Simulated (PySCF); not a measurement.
# M06-L/cc-pVTZ run of GeO (SMILES [O]=[Ge])

What is the vertical ionisation energy of GeO at M06-L/cc-pVTZ? Input form: a Python script.

The calculation is run with PySCF 2.14.0.

9 further runs of the same task are left out: 4 that didn't finish, 5 set aside as unsound or not needed.

**1. Starting point**

GeO: 2 atoms, total charge 0, spin state singlet. SMILES: `[O]=[Ge]`. Geometry: a GFN2-xTB relaxation, a rough one for these elements and not checked as a minimum.

Bond lengths: O1–Ge2 1.576 Å.

**2. A single-point energy at M06-L/cc-pVTZ**

Input file mol.xyz:

```xyz
2

O      0.000000     0.000000     0.000000
Ge     0.000000     0.000000     1.576490
```

Input file input.py:

```python
from pyscf import gto, dft

molecule = gto.M(
    atom='mol.xyz',
    max_memory=1860,
    spin=0,
    basis='cc-pvtz',
    verbose=4,
)

myscf = dft.RKS(molecule)
myscf.xc = 'm06-l'
myscf.conv_tol = 1e-10
myscf.grids.level = 5
myscf.kernel()
if not myscf.converged:
    myscf = myscf.newton().run(myscf.mo_coeff, myscf.mo_occ)

energy = myscf.e_tot
print('E(%s) = %.9f' % ('M06-L', energy))
```

On the command line:

```sh
$ OMP_NUM_THREADS=1 python input.py
```

What it wrote:

```text
PySCF version 2.14.0

[INPUT] num. atoms = 2
[INPUT] num. electrons = 40
[INPUT] charge = 0
[INPUT] spin (= nelec alpha-beta = 2S) = 0
[INPUT] symmetry False subgroup None
[INPUT] Mole.unit = angstrom
[INPUT] Symbol           X                Y                Z      unit          X                Y                Z       unit  Magmom
[INPUT]  1 O      0.000000000000   0.000000000000   0.000000000000 AA    0.000000000000   0.000000000000   0.000000000000 Bohr   0.0
[INPUT]  2 Ge     0.000000000000   0.000000000000   1.576490000000 AA    0.000000000000   0.000000000000   2.979134338116 Bohr   0.0

nuclear repulsion = 85.9310024139195
number of shells = 19
number of NR pGTOs = 153
number of NR cGTOs = 73
basis = cc-pvtz
ecp = {}

[... 55 lines left out ...]
converged SCF energy = -2152.22723244188
E(M06-L) = -2152.227232442
```

Run time: 10 s. Hardware: 1 thread of Arm Neoverse V2, shared host; peak memory 0.37 GiB.

**3. The doublet cation at the same level**

Input file run.py:

```python
from pyscf import gto, dft

mol = gto.M(
    atom=[
    ('O', (0.000000, 0.000000, 0.000000)),
    ('Ge', (0.000000, 0.000000, 1.576490)),
],
    charge=1,
    verbose=3,
    spin=1,
    max_memory=1860,
    basis='cc-pvtz',
)

myscf = dft.UKS(mol, xc='m06-l')
myscf.conv_tol = 1e-10
myscf.grids.level = 5
myscf.kernel()
if not myscf.converged:
    myscf = myscf.newton().run(myscf.mo_coeff, myscf.mo_occ)

e_final = myscf.e_tot
print(f'total energy: {e_final:.8f} hartree')
```

On the command line:

```sh
$ OMP_NUM_THREADS=1 python run.py
```

What it wrote:

```text
WARN: HOMO -0.301805611600617 >= LUMO -0.301805611600615

converged SCF energy = -2151.82886931616  <S^2> = 0.75835523  2S+1 = 2.0083379
total energy: -2151.82886932 hartree
```

Run time: 23 s. Hardware: 1 thread of Arm Neoverse V2, shared host; peak memory 0.38 GiB.

**4. Outcome**

At M06-L/cc-pVTZ:

| quantity | value |
| --- | --- |
| singlet GeO: total energy | -2152.22723 Eh |
| singlet GeO: dipole moment | 2.96 D |
| singlet GeO: HOMO energy | -7.17 eV |
| singlet GeO: LUMO energy | -2.36 eV |
| singlet GeO: HOMO–LUMO gap | 4.81 eV |
| doublet cation: total energy | -2151.82887 Eh |
| doublet cation: HOMO energy (highest over α and β) | -15.97 eV |
| doublet cation: LUMO energy (lowest over α and β) | -14.52 eV |
| doublet cation: ⟨S²⟩ | 0.758 |
| vertical ionisation energy (to the doublet cation) | 10.840 eV |

**Reading.** The vertical ionisation energy comes to 10.84 eV (250 kcal/mol). The negative HOMO energy of the first species, 7.17 eV, lies 3.67 eV below that difference.
